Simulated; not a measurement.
# interstitial Ga in Si: molecular dynamics, part 3 of 3

Purpose: to see whether the interstitial stays in its void or moves on. The start is relaxed first. Runs: 300 steps of 2 fs under a Langevin thermostat at 600 K; 200 steps of 2 fs under a Langevin thermostat at 840 K. The host cell (diamond) has 16 atoms; the extra atom is the last.

DFT PBE, plane waves, PAW, scalar-relativistic, collinear spin.

## 11. Snapshots as a file

Extended XYZ, with forces in eV/Å:

```xyz
17
Lattice="0.000 5.430 5.430 5.430 0.000 5.430 5.430 5.430 0.000" Properties=species:S:1:pos:R:3:forces:R:3 pbc="T T T" time_fs=66.0 T=919 dE=0.9182
Si   -0.123   -0.199   -0.168    0.906    0.808   -0.167
Si    1.427    1.320    0.851   -2.120   -1.852    2.320
Si    2.885    2.527   -0.190    2.620   -0.219   -0.023
Si    4.041    3.989    1.282    0.398   -0.769   -0.460
Si    2.717   -0.273    2.354    0.127    0.916    0.298
Si    4.152    1.256    3.900   -1.131   -0.195   -0.215
Si    5.428    2.689    2.608    0.641   -1.275   -0.826
Si    6.937    3.655    4.001   -0.334    1.026   -1.750
Si   -0.101    2.459    2.498    1.840   -0.485    0.636
Si    1.260    3.946    3.945    0.617   -1.193   -0.147
Si    2.806    5.234    2.666   -2.151   -0.005   -0.403
Si    4.178    6.396    3.935    0.726    0.774    1.563
Si    2.835    2.643    5.395    0.254    0.770   -1.882
Si    4.215    3.942    6.757   -0.573   -0.581   -1.084
Si    5.714    4.953    5.450   -0.472    1.621    0.575
Si    7.032    6.754    6.692   -1.607   -1.204    1.175
Ga    6.782    6.247    3.798    0.260    1.864    0.391
17
Lattice="0.000 5.430 5.430 5.430 0.000 5.430 5.430 5.430 0.000" Properties=species:S:1:pos:R:3:forces:R:3 pbc="T T T" time_fs=134.0 T=992 dE=0.3911
Si   -0.208   -0.067   -0.333   -1.074   -0.804   -0.054
Si    1.089    1.132    1.034    1.341    0.713    1.237
Si    2.696    2.249   -0.258    1.240   -0.155    0.410
Si    3.885    3.948    1.087    0.433   -0.837   -1.785
Si    2.717   -0.240    2.426   -0.577   -0.937   -1.016
Si    3.992    1.278    3.608    1.830    1.153    0.267
Si    5.439    2.836    2.347    0.209   -1.306    0.573
Si    6.888    3.750    3.983    0.507   -0.016   -1.768
Si   -0.023    2.698    2.539    0.496   -1.087    0.668
Si    1.388    4.111    3.989   -0.175    0.432   -1.698
Si    2.765    5.377    2.360   -0.603   -0.160    1.676
Si    4.357    6.295    3.818   -1.857    1.953   -0.301
Si    2.838    2.832    5.218    1.015   -0.391   -0.023
Si    4.257    3.985    6.573   -0.703    0.643   -0.008
Si    5.694    5.162    5.243   -0.242    0.476    1.426
Si    6.952    6.838    6.498   -1.079    0.080    0.562
Ga    6.990    6.735    3.816   -0.762    0.243   -0.169
17
Lattice="0.000 5.430 5.430 5.430 0.000 5.430 5.430 5.430 0.000" Properties=species:S:1:pos:R:3:forces:R:3 pbc="T T T" time_fs=200.0 T=996 dE=0.6747
Si   -0.127   -0.212   -0.406    0.521    0.025   -0.952
Si    1.137    1.001    1.121   -1.054   -0.160    0.113
Si    2.550    2.290    0.000    0.323    1.153   -1.356
Si    3.936    3.885    0.893    0.013    0.295    0.487
Si    2.772    0.052    2.424    0.640   -2.329    0.169
Si    4.305    1.386    3.593    0.135    0.076    0.489
Si    5.480    2.751    2.138    1.075    0.587    1.763
Si    7.053    3.878    3.944   -1.037    0.207   -1.444
Si   -0.128    2.593    2.361   -0.261   -0.579    1.249
Si    1.486    4.057    3.707   -0.183    0.279    0.018
Si    2.816    5.385    2.280   -0.615   -0.266    0.406
Si    3.875    6.614    3.925    1.733   -0.103   -0.611
Si    3.175    2.863    5.123   -0.645    0.167    0.871
Si    4.348    4.273    6.728   -0.281    0.335   -1.855
Si    5.674    5.436    5.075   -1.114   -0.703    0.026
Si    6.880    6.789    6.462    1.458    0.582   -0.662
Ga    7.068    7.017    3.686   -0.710    0.435    1.290
17
Lattice="0.000 5.430 5.430 5.430 0.000 5.430 5.430 5.430 0.000" Properties=species:S:1:pos:R:3:forces:R:3 pbc="T T T" time_fs=266.0 T=911 dE=0.1934
Si   -0.135   -0.168   -0.416    0.950   -0.217   -0.003
Si    1.252    1.074    1.045   -0.372    0.940   -0.225
Si    2.625    2.541   -0.306   -0.835   -0.811    0.068
Si    4.085    3.779    0.928   -0.166    1.128    0.203
Si    2.759   -0.175    2.450    0.220    1.623   -0.322
Si    4.286    1.460    3.640   -1.368   -2.200    1.248
Si    5.524    2.588    2.278    1.326    0.836   -1.461
Si    6.873    3.888    3.616   -0.797   -0.045    1.689
Si   -0.379    2.670    2.331    1.688   -0.068   -0.514
Si    1.583    4.043    3.871   -0.133    0.789   -0.847
Si    2.855    5.330    2.211   -0.443   -0.506    0.907
Si    3.988    6.702    3.766   -0.026   -0.753    0.103
Si    3.205    2.797    5.239   -0.784    0.271    0.315
Si    4.245    4.386    6.519    0.971   -0.532   -0.728
Si    5.643    5.496    4.987   -0.203   -0.434   -0.489
Si    7.006    6.816    6.331    0.587   -0.177    0.504
Ga    7.045    7.086    3.599   -0.615    0.156   -0.449
17
Lattice="0.000 5.430 5.430 5.430 0.000 5.430 5.430 5.430 0.000" Properties=species:S:1:pos:R:3:forces:R:3 pbc="T T T" time_fs=334.0 T=824 dE=0.4979
Si   -0.121   -0.058   -0.207   -2.007   -2.722   -0.380
Si    1.126    1.255    0.876    1.582    1.255    2.191
Si    2.611    2.580   -0.228    0.327    0.348    0.769
Si    4.021    3.804    1.232    0.504    0.378   -0.786
Si    2.620   -0.230    2.423    0.522   -0.024   -0.525
Si    4.136    1.197    3.761   -1.390    0.015    0.385
Si    5.468    2.420    2.435    1.094    1.056   -0.364
Si    6.750    3.895    3.902   -0.783    0.148   -1.217
Si   -0.372    2.533    2.434    0.233    1.341   -0.971
Si    1.287    4.157    3.904    0.441   -1.382    0.020
Si    2.677    5.233    2.438   -0.872    0.431   -0.948
Si    3.774    6.652    3.809    0.883   -0.397    0.328
Si    3.017    2.750    5.361   -0.531   -0.015   -2.072
Si    4.260    4.225    6.484   -0.260   -0.008    1.140
Si    5.450    5.487    5.015    0.721    0.609   -0.165
Si    6.972    6.782    6.344   -0.852   -1.232    1.226
Ga    6.979    7.093    3.356    0.390    0.198    1.370
17
Lattice="0.000 5.430 5.430 5.430 0.000 5.430 5.430 5.430 0.000" Properties=species:S:1:pos:R:3:forces:R:3 pbc="T T T" time_fs=400.0 T=772 dE=0.3622
Si   -0.384   -0.353   -0.411    1.113    0.669    0.415
Si    1.078    1.116    0.936   -0.884    0.124   -0.546
Si    2.502    2.614   -0.156   -0.396    0.695    0.055
Si    3.932    3.942    1.268   -0.174   -1.088   -0.473
Si    2.400   -0.510    2.013    1.182    0.428   -0.103
Si    3.894    1.072    3.564   -0.136   -0.287   -0.164
Si    5.374    2.323    2.280   -0.737    1.177    0.352
Si    6.622    3.806    3.589   -0.191   -0.129    1.492
Si   -0.229    2.765    2.704   -0.979    0.307   -1.576
Si    1.410    3.998    3.838   -1.234    0.511    1.276
Si    2.667    5.357    2.618    0.537    1.213   -1.262
Si    3.934    6.767    4.018   -0.903    0.163   -0.521
Si    2.882    2.734    5.112    0.663   -0.341    0.938
Si    4.320    4.045    6.477   -0.648    0.353   -0.479
Si    5.482    5.511    5.018    1.406   -1.403    0.499
Si    6.943    6.746    6.430    0.406   -0.637   -0.148
Ga    6.941    6.961    3.373    0.973   -1.755    0.244
```

On run 2: Against a set 840 K the second half averages 814 K with a spread of 133 K (in equilibrium 17 atoms would scatter by about 166 K, over a far longer run). No atom gets farther than 0.64 Å from its start, with the drift of the whole removed, against a typical distance of 2.3 Å between sites at the start. The interstitial Ga17 strays up to 0.68 Å from where this run began and ends 0.54 Å from it (the host's drift taken out), so it has kept its site.

## 12. Results

This closing draws on all 3 parts.

```
                                    quantity                                    value
                     relaxation of the start                  2 moves, 0.358 eV lower
                               run 1: length                        300 steps of 2 fs
     run 1: temperature, first and last step                            565 and 728 K
             run 1: temperature, second half            mean 608 K, from 351 to 872 K
        run 1: potential energy, second half  +85 meV/atom from this run's first step
run 1: mean square displacement, second half                    Si 0.059, Ga 0.021 Å²
                               run 2: length                        200 steps of 2 fs
     run 2: temperature, first and last step                            791 and 772 K
             run 2: temperature, second half           mean 814 K, from 467 to 1136 K
        run 2: potential energy, second half  +27 meV/atom from this run's first step
run 2: mean square displacement, second half                    Ga 0.218, Si 0.102 Å²
```

Mean temperatures of the second halves: 608 K, 814 K. In the last run: the interstitial Ga17 strays up to 0.68 Å from where this run began and ends 0.54 Å from it (the host's drift taken out), so it has kept its site. Averages from a run of 400 fs with 17 atoms are rough.

Wall time of the runs with 17 atoms in the input: PBE relaxation, 37 s; PBE dynamics run (2 runs), 17 to 35 min each. They ran on 2 threads of Arm Neoverse V2. Launch command: `dft run input.yaml --threads 2 --pin off --max-ram 5120MiB --backend cpu --events-out ev --progress --plain --runs-dir out`. This isn't a like-for-like benchmark. The machines were shared with other jobs. The program was a development build.
